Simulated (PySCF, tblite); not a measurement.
# C₇H₁₃BSe: geometry, infrared bands and NMR shifts

Wanted: the infrared bands and NMR shifts of C₇H₁₃BSe (`B[C@@H]1C[C@@]12CCC[Se]C2`), by calculation.

Computed with tblite 0.8.0 and PySCF 2.14.0, with density-fitted response routines of our own, on a single molecule in the gas phase. Atoms count from 0, in the outputs and in this text.

## (1) The starting structure

22 atoms, charge 0, multiplicity 1; geometry from: force field or distance geometry start.

Bonds of the start (Å): B0–C1 1.60, C1–C2 1.52, C2–C3 1.51, C3–C4 1.53, C4–C5 1.52, C5–C6 1.53, C6–Se7 1.95, Se7–C8 1.95, C3–C1 1.54, C8–C3 1.55, B0–H9 1.19, B0–H10 1.18, C1–H11 1.11, C2–H12 1.12, C2–H13 1.12, C4–H14 1.11, C4–H15 1.12, C5–H16 1.12, C5–H17 1.11, C6–H18 1.10, C6–H19 1.12, C8–H20 1.11, C8–H21 1.11.

## (2) Geometry optimisation with GFN2-xTB

What the job is given:

```
{"job": {"kind": "relax", "xc": "GFN2-xTB", "basis": "xTB"}, "charge": 0, "multiplicity": 1}
B     -2.473200    -0.138900     1.479700
C     -1.529600     0.723000     0.517200
C     -1.693000     0.394300    -0.957400
C     -0.406500     0.024700    -0.262600
C      0.813800     0.880000    -0.601500
C      1.885600     0.789300     0.476700
C      2.413600    -0.635300     0.653100
Se     1.042800    -1.800600     1.413000
C     -0.162000    -1.496300    -0.090900
H     -3.658700    -0.033400     1.390200
H     -2.022300    -0.822600     2.322800
H     -1.416800     1.804600     0.715000
H     -2.383800    -0.449700    -1.194500
H     -1.636300     1.286100    -1.627100
H      1.231600     0.546400    -1.577000
H      0.526300     1.950700    -0.720600
H      2.741700     1.449400     0.196200
H      1.483400     1.158500     1.444600
H      2.761800    -1.045100    -0.309000
H      3.279300    -0.624500     1.363500
H     -1.109500    -2.053600     0.080800
H      0.301500    -1.887600    -1.015200
```

Started as:

```console
> OMP_NUM_THREADS=1 python probes_run.py task.json out
```

This one command runs all jobs of the session in turn.

Standard output:

```text
step      E/eV     max force
  0    -707.10482    1.271
  1    -707.23424    0.853
  2    -707.32781    0.508
  3    -707.34996    0.409
  4    -707.36945    0.257
  5    -707.37935    0.280
  6    -707.39008    0.176
  7    -707.39516    0.147
  8    -707.39851    0.116
  9    -707.40027    0.112
 10    -707.40159    0.100
 11    -707.40279    0.105
 12    -707.40418    0.092
 13    -707.40560    0.099
 14    -707.40693    0.115
 15    -707.40822    0.109
 16    -707.40969    0.097
 17    -707.41121    0.088
 18    -707.41239    0.063
 19    -707.41314    0.073
 20    -707.41372    0.064
 21    -707.41435    0.065
 22    -707.41504    0.065
 23    -707.41570    0.059
 24    -707.41634    0.056
 25    -707.41703    0.056
 26    -707.41783    0.062
 27    -707.41868    0.060
 28    -707.41957    0.063
 29    -707.42058    0.070
 30    -707.42183    0.075
 31    -707.42335    0.090
 32    -707.42514    0.106
 33    -707.42726    0.144
 34    -707.42976    0.154
 35    -707.43248    0.127
 36    -707.43498    0.124
 37    -707.43694    0.121
 38    -707.43859    0.119
 39    -707.43958    0.149
 40    -707.44209    0.133
 41    -707.44443    0.154
 42    -707.44865    0.153
 43    -707.45154    0.139
 44    -707.45597    0.116
 45    -707.45732    0.265
 46    -707.46162    0.170
 47    -707.46493    0.135
 48    -707.47376    0.274
 49    -707.47709    0.188
 50    -707.48136    0.175
 51    -707.48574    0.396
 52    -707.48980    0.182
 53    -707.49419    0.159
 54    -707.50338    0.165
 55    -707.50955    0.215
 56    -707.51558    0.177
 57    -707.52255    0.187
 58    -707.53282    0.187
 59    -707.53998    0.183
 60    -707.55182    0.255
 61    -707.55567    0.507
 62    -707.56826    0.200
 63    -707.57375    0.152
 64    -707.57932    0.191
 65    -707.58173    0.138
 66    -707.58451    0.090
 67    -707.58664    0.073
 68    -707.58770    0.075
 69    -707.58934    0.090
 70    -707.59066    0.097
 71    -707.59199    0.083
 72    -707.59294    0.106
 73    -707.59383    0.063
 74    -707.59465    0.064
 75    -707.59558    0.070
 76    -707.59631    0.070
 77    -707.59708    0.049
 78    -707.59756    0.044
 79    -707.59791    0.042
 80    -707.59826    0.045
 81    -707.59869    0.052
 82    -707.59909    0.041
 83    -707.59940    0.039
 84    -707.59968    0.041
 85    -707.60001    0.043
 86    -707.60034    0.038
 87    -707.60057    0.032
 88    -707.60070    0.029
 89    -707.60082    0.023
 90    -707.60099    0.033
 91    -707.60119    0.030
 92    -707.60135    0.021
 93    -707.60147    0.021
 94    -707.60158    0.027
 95    -707.60175    0.030
 96    -707.60193    0.034
 97    -707.60209    0.031
 98    -707.60220    0.030
 99    -707.60231    0.031
100    -707.60243    0.027
101    -707.60256    0.027
102    -707.60267    0.025
103    -707.60278    0.022
104    -707.60292    0.027
105    -707.60307    0.026
106    -707.60320    0.028
107    -707.60330    0.024
108    -707.60337    0.020
109    -707.60345    0.016
110    -707.60352    0.014
111    -707.60357    0.013
112    -707.60359    0.008
```

The steps of the relaxation: (not every step is listed)

```csv
step,energy from step 0 (eV),largest force (eV/Å)
0,0.0000,1.2713
1,-0.1294,0.8530
2,-0.2230,0.5079
3,-0.2451,0.4086
4,-0.2646,0.2565
5,-0.2745,0.2801
6,-0.2853,0.1761
7,-0.2903,0.1468
8,-0.2937,0.1164
17,-0.3064,0.0878
26,-0.3130,0.0624
35,-0.3277,0.1271
44,-0.3511,0.1162
53,-0.3894,0.1589
62,-0.4634,0.2001
71,-0.4872,0.0825
80,-0.4934,0.0451
89,-0.4960,0.0232
98,-0.4974,0.0303
107,-0.4985,0.0244
108,-0.4986,0.0205
109,-0.4986,0.0162
110,-0.4987,0.0145
111,-0.4987,0.0127
112,-0.4988,0.0079
```

Distances of close pairs at the start and the end, largest changes first:

```csv
bond,before (Å),after (Å),change (Å)
B0–C1,1.600,1.538,-0.061
C3–C8,1.550,1.503,-0.047
C2–H12,1.116,1.080,-0.036
C2–H13,1.117,1.080,-0.036
C6–H19,1.120,1.091,-0.029
C8–H20,1.113,1.088,-0.025
B0–H9,1.194,1.169,-0.024
C5–H16,1.117,1.094,-0.023
```

The end geometry stands in the next job.

## (3) Vibrational analysis with GFN2-xTB

What the job is given:

```
{"job": {"kind": "ir", "xc": "GFN2-xTB", "basis": "xTB"}, "charge": 0, "multiplicity": 1}
B     -2.280622    -0.100023     1.566123
C     -1.514166     0.645316     0.459921
C     -1.733345     0.349622    -1.018008
C     -0.437390    -0.028435    -0.398490
C      0.795583     0.802390    -0.694126
C      1.748179     0.846243     0.502967
C      2.347058    -0.512802     0.818621
Se     0.965685    -1.796772     1.391857
C     -0.141090    -1.489399    -0.208690
H     -2.456488     0.423505     2.596968
H     -2.708967    -1.174190     1.388888
H     -1.275310     1.687864     0.651622
H     -2.426878    -0.438545    -1.270061
H     -1.761270     1.189586    -1.697061
H      1.319036     0.379215    -1.557924
H      0.498721     1.821327    -0.951093
H      2.562031     1.544842     0.288847
H      1.208491     1.216863     1.378188
H      2.844682    -0.939846    -0.055452
H      3.063200    -0.448840     1.638609
H     -1.047017    -2.076107    -0.072386
H      0.419468    -1.882428    -1.062229
```

Standard output:

```text
mode    cm-1     km/mol
  1      69.9      0.24
  2     103.0      0.42
  3     169.7      0.19
  4     193.9      1.93
  5     249.2      0.43
  6     256.9      0.45
  7     280.2      0.57
  8     331.7      2.19
  9     368.0      1.35
 10     415.2      0.86
 11     426.1      1.06
 12     495.9      0.30
 13     548.6      9.88
 14     633.5      3.18
 15     714.6      6.71
 16     788.3      1.43
 17     807.6     32.61
 18     824.5     38.11
 19     833.1     76.24
 20     866.3     31.69
 21     891.3      8.92
 22     915.5     27.17
 23     935.7      2.97
 24     967.4     10.94
 25    1006.6      7.92
 26    1017.2     14.65
 27    1053.8     10.20
 28    1058.2     12.42
 29    1076.3      1.43
 30    1106.9      0.87
 31    1118.9      3.03
 32    1150.0      3.93
 33    1163.1      5.57
 34    1196.0     22.42
 35    1212.6     54.02
 36    1221.4     18.75
 37    1243.6     34.54
 38    1261.6      7.17
 39    1327.4     16.22
 40    1330.2      5.91
 41    1343.7      0.50
 42    1401.9     17.97
 43    1424.7      4.97
 44    1432.1      3.09
 45    1469.5     11.98
 46    1472.9      2.48
 47    1487.2      1.98
 48    2636.4    103.24
 49    2666.9    132.70
 50    2925.3     16.82
 51    2940.5     13.08
 52    2943.3     40.88
 53    2953.1     63.00
 54    2974.5     25.34
 55    2980.1     43.14
 56    2982.3     32.54
 57    3010.9      9.42
 58    3016.2     47.56
 59    3075.7     33.89
 60    3092.7     30.85
```

The strongest bands and the atoms that carry them (share of the mass-weighted mode):

```csv
cm⁻¹,km/mol,atoms
833,76.2,"C8 14 %, H9 12 %, H10 11 %, H21 11 %"
1213,54.0,"H9 22 %, H10 17 %, B0 12 %"
2636,103.2,"H10 64 %, H9 32 %"
2667,132.7,"H9 61 %, H10 28 %, B0 11 %"
2943,40.9,"H18 61 %, H14 19 %"
2953,63.0,H16 79 %
2980,43.1,"H15 58 %, H19 32 %"
3016,47.6,H11 90 %
```

## (4) Shielding tensors: PBE0/pcSseg-1

Settings changed since step 3:

```diff
@@ -1,2 +1,2 @@
-{"job": {"kind": "ir", "xc": "GFN2-xTB", "basis": "xTB"}, "charge": 0, "multiplicity": 1}
+{"job": {"kind": "nmr", "xc": "PBE0", "basis": "pcSseg-1"}, "charge": 0, "multiplicity": 1}
 B     -2.280622    -0.100023     1.566123
```

With the program's defaults for keys left out, this is: GIAO PBE0/pcSseg-1 NMR shielding, non-relativistic, gas phase.

Standard output:

```text
coarse grid: 80912 points
cycle   1  E = -2699.9364668188  dE =  1.088e-01  |g| = 7.431e-01  |ddm| = 4.369e+00
cycle   2  E = -2699.9387660253  dE = -2.299e-03  |g| = 5.397e-01  |ddm| = 8.153e-01
cycle   3  E = -2699.9793988351  dE = -4.063e-02  |g| = 1.604e-01  |ddm| = 5.989e-01
cycle   4  E = -2699.9853742658  dE = -5.975e-03  |g| = 4.231e-02  |ddm| = 2.281e-01
cycle   5  E = -2699.9858196136  dE = -4.453e-04  |g| = 1.240e-02  |ddm| = 5.408e-02
cycle   6  E = -2699.9858556874  dE = -3.607e-05  |g| = 2.071e-03  |ddm| = 1.398e-02
cycle   7  E = -2699.9858565398  dE = -8.523e-07  |g| = 8.395e-04  |ddm| = 2.641e-03
final grid: 172576 points
cycle   8  E = -2699.9856568357  dE = -3.777e-07  |g| = 1.169e-03  |ddm| = 5.747e-03
cycle   9  E = -2699.9856564299  dE =  4.058e-07  |g| = 1.711e-03  |ddm| = 3.054e-03
cycle  10  E = -2699.9856571910  dE = -7.611e-07  |g| = 1.448e-04  |ddm| = 1.870e-03
cycle  11  E = -2699.9856571959  dE = -4.890e-09  |g| = 2.864e-05  |ddm| = 1.486e-04
cycle  12  E = -2699.9856571961  dE = -1.792e-10  |g| = 9.306e-06  |ddm| = 4.603e-05
converged SCF energy = -2699.9856571961

GIAO shielding tensors (ppm)
atom      isotropic    diamagn.    paramagn.     s11        s22        s33       span
  0 B       14.835     192.712    -177.876    -66.339    -18.579    129.424    195.763
  1 C      154.029     253.324     -99.296     92.926    178.968    190.193     97.267
  2 C      146.269     253.390    -107.121    126.377    154.156    158.274     31.897
  3 C      140.143     250.594    -110.451    102.853    155.301    162.274     59.420
  4 C      142.314     244.073    -101.759    126.134    143.178    157.630     31.496
  5 C      153.937     246.325     -92.388    144.078    156.358    161.376     17.298
  6 C      152.881     247.453     -94.572    144.092    152.700    161.851     17.760
  7 Se    1507.679    2998.239   -1490.560   1113.197   1606.282   1803.557    690.361
  8 C      145.520     243.877     -98.356    132.325    143.216    161.018     28.693
  9 H       23.731      29.551      -5.820     16.428     26.048     28.717     12.289
 10 H       24.500      30.757      -6.257     14.812     27.379     31.310     16.498
 11 H       30.419      33.300      -2.881     25.913     28.057     37.286     11.374
 12 H       29.997      32.437      -2.440     24.592     27.889     37.511     12.919
 13 H       30.238      32.114      -1.876     25.024     27.301     38.390     13.365
 14 H       29.798      31.033      -1.236     26.088     27.956     35.349      9.261
 15 H       30.568      31.856      -1.288     25.277     29.697     36.729     11.452
 16 H       29.631      29.032       0.599     24.035     27.373     37.485     13.450
 17 H       29.632      30.615      -0.983     26.359     28.344     34.192      7.833
 18 H       28.857      29.526      -0.669     23.223     27.161     36.188     12.965
 19 H       29.227      28.911       0.316     23.376     26.746     37.558     14.182
 20 H       29.273      31.270      -1.996     22.997     28.757     36.065     13.068
 21 H       28.329      30.061      -1.731     22.092     28.166     34.731     12.639
```

It took 85 s on 1 thread of Arm Neoverse V1, shared host; peak memory 1.1 GiB.

Shifts follow as δ = σ(reference) − σ, with reference shieldings (ppm) from runs at the same level and on the same kind of geometry: 1H TMS 31.72, 13C TMS 186.9, 11B BF3·OEt2 100.1, 77Se Me2Se 1758. The references are single molecules in the gas phase. Atoms listed in one row are averaged.

```csv
atoms,environment,σ (ppm),δ (ppm)
C3,three-membered-ring carbon,140.1,46.8
C4,sp3 CH2 in a ring,142.3,44.6
C8,sp3 CH2 bonded to Se,145.5,41.4
C2,three-membered-ring carbon,146.3,40.7
C6,sp3 CH2 bonded to Se,152.9,34.0
C5,sp3 CH2 in a ring,153.9,33.0
C1,three-membered-ring carbon,154.0,32.9
"H9, H10",hydrogen on a boron bonded to C,24.12,7.60
H21,hydrogen on an sp3 CH2 bonded to Se,28.33,3.39
H18,hydrogen on an sp3 CH2 bonded to Se,28.86,2.86
H19,hydrogen on an sp3 CH2 bonded to Se,29.23,2.49
H20,hydrogen on an sp3 CH2 bonded to Se,29.27,2.44
H16,hydrogen on an sp3 CH2 in a ring,29.63,2.09
H17,hydrogen on an sp3 CH2 in a ring,29.63,2.08
H14,hydrogen on an sp3 CH2 in a ring,29.80,1.92
H12,hydrogen on a three-membered-ring carbon,30.00,1.72
H13,hydrogen on a three-membered-ring carbon,30.24,1.48
H11,hydrogen on a three-membered-ring carbon,30.42,1.30
H15,hydrogen on an sp3 CH2 in a ring,30.57,1.15
B0,"boron bonded to C, 2 H",14.8,85.2
Se7,"selenium bonded to 2 C, in a 6-membered ring",1508,251
```

Charges from the same density, by scheme (e):

```csv
atoms,Mulliken,IAO,Hirshfeld,ESP fit
B0,0.22,0.02,0.12,0.19
C1,-0.35,-0.28,-0.12,-0.01
C2,-0.05,-0.27,-0.08,-0.47
C3,-0.45,0.05,0.01,0.33
C4,-0.07,-0.25,-0.07,-0.37
C5,-0.18,-0.25,-0.07,0.29
C6,-0.29,-0.36,-0.08,-0.44
Se7,-0.10,0.11,0.03,-0.09
C8,-0.15,-0.36,-0.08,-0.62
```

Mayer bond orders: B0–C1 1.03, C1–C2 0.90, C2–C3 0.98, C3–C4 1.03, C4–C5 1.04, C5–C6 1.01, C6–Se7 1.02, Se7–C8 1.03, C3–C1 0.84, C8–C3 0.99.

Ring of atoms C1, C2, C3: NICS(0) -42.8, NICS(1) -6.7, NICS(1)zz -19.6 ppm (means of both faces; NICS(1) differs between them: -7.7 and -5.6).

In rings of three or four atoms NICS is ruled by the nearby σ bonds, so it says little on aromaticity.

Ring of atoms C3, C4, C5, C6, Se7, C8: NICS(0) -2.5, NICS(1) -1.8, NICS(1)zz 4.8 ppm (means of both faces).

## (5) Summary of results

| quantity | value |
| --- | --- |
| strongest single infrared mode (GFN2-xTB) | 2667 cm⁻¹, 133 km/mol |
| zero-point energy (GFN2-xTB) | 114.2 kcal/mol |
| 13C shifts against TMS (PBE0/pcSseg-1) | 46.8, 44.6, 41.4, 40.7, 34.0, 33.0, 32.9 ppm |
| 1H shifts against TMS (PBE0/pcSseg-1, means over atoms taken as alike) | 7.60, 3.39, 2.86, 2.49, 2.44, 2.09, 2.08, 1.92, 1.72, 1.48, 1.30, 1.15 ppm |
| 11B shifts against BF3·OEt2 (PBE0/pcSseg-1) | 85.2 ppm |
| 77Se shifts against Me2Se (PBE0/pcSseg-1) | 251 ppm |

In words: Over 112 steps the energy fell by 0.499 eV; of the close pairs, B0–C1 changed most, 1.600 to 1.538 Å. All 60 modes are real, so the xTB geometry is a minimum. The strongest single mode, at 2667 cm⁻¹, moves mainly H9. GFN2-xTB is a fitted tight-binding method: band positions and strengths are rough. Its intensities can rank the bands wrongly. At PBE0/pcSseg-1: The widest tensor belongs to Se7: span 690 ppm, with a paramagnetic part of -1491 ppm. Spin-orbit coupling is left out, which matters for shieldings and couplings at and beside the heavy atoms.
